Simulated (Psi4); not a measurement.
# SiH3I (SiIH3): HF/def2-SVPD (core potential, sweep point 2)

What is the vertical singlet–triplet gap of SiH3I (SiIH3) at HF/def2-SVPD (core potential, sweep point 2)? The job is set up through a Python script.

Program for the calculation: Psi4 1.11.

## 1. The system as given

SiH3I has 5 atoms, charge 0, and is taken as a singlet. As SMILES, `[H][Si]([H])([H])I`. The shape is that of a GFN2-xTB optimisation.

Bond lengths: Si1–I2 2.462 Å, Si1–H3 1.453 Å, Si1–H4 1.453 Å, Si1–H5 1.453 Å. Angles: I2–Si1–H3 106.0°, I2–Si1–H4 106.0°, I2–Si1–H5 105.9°, H3–Si1–H4 112.7°, H3–Si1–H5 112.7°, H4–Si1–H5 112.7°.

## 2. A single-point energy at HF/def2-SVPD (core potential, sweep point 2)

h3isi.py reads:

```python
import psi4

psi4.set_memory(1600000000)
psi4.set_num_threads(1)
psi4.set_output_file('h3isi.out', False)

molecule = psi4.geometry("""
Si    -0.001090     0.002730    -0.252320
I      0.012840    -0.021320     2.209560
H      1.392630     0.011160    -0.661470
H     -0.706300     1.212930    -0.637070
H     -0.698070    -1.205500    -0.658700
symmetry c1
""")

psi4.set_options(dict(basis='def2-SVPD', reference='rhf', puream=True, scf_type='pk'))

e = psi4.energy("hf", molecule=molecule)
print('E =', round(e, 9))
```

Started as:

```console
$ python h3isi.py
```

h3isi.out:

```text
[...]
    !!!  WARNING: ECP capability is in beta. Please check occupations closely.  !!!
[...]
  Running in c1 symmetry.
[...]
  Nuclear repulsion =  103.645728233725833
[...]
  Multiplicity = 1
[...]
  Nalpha       = 21
  Nbeta        = 21
[...]
    Number of basis functions: 83
[...]
   @RHF iter   1:  -586.97670289013615   -2.37677e+00   8.10900e-03 DIIS/ADIIS
[...]
   @RHF iter   7:  -587.27410477993578   -2.69290e-07   9.13259e-07 DIIS
[...]
    Orbital Energies [Eh]
    ---------------------
    Doubly Occupied:
       1A    -68.804227     2A     -7.727616     3A     -6.172610
       4A     -5.581907     5A     -5.573079     6A     -5.573077
       7A     -4.283542     8A     -4.282112     9A     -4.282110
      10A     -2.276911    11A     -2.273016    12A     -2.273014
      13A     -2.264099    14A     -2.264099    15A     -0.901815
      16A     -0.728884    17A     -0.526075    18A     -0.525983
      19A     -0.444218    20A     -0.370921    21A     -0.370897
[...]
  @RHF Final Energy:  -587.27410477993578
   => Energetics <=
    Nuclear Repulsion Energy =            103.6457282337258334
    One-Electron Energy =               -1126.8393414239812955
    Two-Electron Energy =                 435.9195084103197360
    Total Energy =                       -587.2741047799357830
[...]
 Multipole Moments:
 ------------------------------------------------------------------------------------
     Multipole            Electronic (a.u.)      Nuclear  (a.u.)        Total (a.u.)
 ------------------------------------------------------------------------------------
 L = 1.  Multiply by 2.5417464519 to convert [e a0] to [Debye]
 Dipole X            :          0.2382641           -0.2421658           -0.0039016
 Dipole Y            :         -0.4043150            0.4122551            0.0079401
 Dipole Z            :         41.6120050          -42.3881927           -0.7761877
 Magnitude           :                                                    0.7762381
[...]
```

On the terminal:

```text
E = -587.27410478
```

Run time: 3.9 s. Hardware: 1 thread of AMD EPYC 7R43 (Zen 3), shared host; peak memory 0.27 GiB.

## 3. The triplet

run.py reads:

```python
import psi4

psi4.set_memory(1600000000)
psi4.set_num_threads(1)
psi4.core.set_output_file('h3isi.out', False)

molecule = psi4.geometry("""
0 3
Si    -0.001090     0.002730    -0.252320
I      0.012840    -0.021320     2.209560
H      1.392630     0.011160    -0.661470
H     -0.706300     1.212930    -0.637070
H     -0.698070    -1.205500    -0.658700
units angstrom
symmetry c1
""")

psi4.set_options({
    'basis': 'def2-SVPD',
    'reference': 'uhf',
    'puream': True,
    'scf_type': 'pk',
    'maxiter': 150,
})

e, wfn = psi4.energy("scf", molecule=molecule, return_wfn=True)
print(f'scf energy: {e:.10f} Eh')
```

Started as:

```console
$ python run.py
```

h3isi.out:

```text
[...]
    !!!  WARNING: ECP capability is in beta. Please check occupations closely.  !!!
[...]
  Running in c1 symmetry.
[...]
  Nuclear repulsion =  103.645728233725833
[...]
  Multiplicity = 3
[...]
  Nalpha       = 22
  Nbeta        = 20
[...]
    Number of basis functions: 83
[...]
   @UHF iter   1:  -586.69991015658889   -2.09997e+00   8.37547e-03 DIIS/ADIIS
[...]
   @UHF iter  12:  -587.08025443141378   -1.37376e-07   5.99723e-07 DIIS
[...]
   @S^2 Observed:                2.016449494E+00
[...]
    Orbital Energies [Eh]
    ---------------------
    Alpha Occupied:
       1A    -68.729277     2A     -7.808253     3A     -6.110396
       4A     -5.670594     5A     -5.651415     6A     -5.645755
       7A     -4.225072     8A     -4.216271     9A     -4.216081
      10A     -2.362251    11A     -2.357289    12A     -2.352354
      13A     -2.338747    14A     -2.337631    15A     -0.996438
      16A     -0.732947    17A     -0.526685    18A     -0.505289
      19A     -0.502786    20A     -0.471559    21A     -0.431623
      22A     -0.160133
    Alpha Virtual:
      23A      0.066068    24A      0.071759    25A      0.079288
[...]
  @UHF Final Energy:  -587.08025443141378
   => Energetics <=
    Nuclear Repulsion Energy =            103.6457282337258334
    One-Electron Energy =               -1125.7849735094337120
    Two-Electron Energy =                 435.0589908442940441
    Total Energy =                       -587.0802544314138913
  UHF NO Occupations:
  HONO-2 :   20  A 1.9965462
  HONO-1 :   21  A 1.0000000
[...]
 Multipole Moments:
 ------------------------------------------------------------------------------------
     Multipole            Electronic (a.u.)      Nuclear  (a.u.)        Total (a.u.)
 ------------------------------------------------------------------------------------
 L = 1.  Multiply by 2.5417464519 to convert [e a0] to [Debye]
 Dipole X            :          0.2540643           -0.2421658            0.0118986
 Dipole Y            :         -0.4207026            0.4122551           -0.0084475
 Dipole Z            :         42.9394748          -42.3881927            0.5512822
 Magnitude           :                                                    0.5514752
[...]
```

The script printed:

```text
scf energy: -587.0802544314 Eh
```

It took 4.5 s on 1 thread of AMD EPYC 7R43 (Zen 3), shared host; peak memory 0.27 GiB.

## 4. Outcome

Level: HF/def2-SVPD (core potential, sweep point 2).

| quantity | value |
| --- | --- |
| singlet: total energy | -587.27410 Eh |
| singlet: dipole moment | 1.97 D |
| singlet: HOMO energy | -10.09 eV |
| singlet: LUMO energy | 1.67 eV |
| singlet: HOMO–LUMO gap | 11.76 eV |
| triplet: total energy | -587.08025 Eh |
| triplet: dipole moment | 1.40 D |
| triplet: HOMO energy (highest over α and β) | -4.36 eV |
| triplet: LUMO energy (lowest over α and β) | -2.43 eV |
| triplet: ⟨S²⟩ | 2.016 |
| vertical energy of the triplet above the singlet | 5.275 eV |

**Reading.** At this shape the triplet lies 5.27 eV (509 kJ/mol) above the singlet.
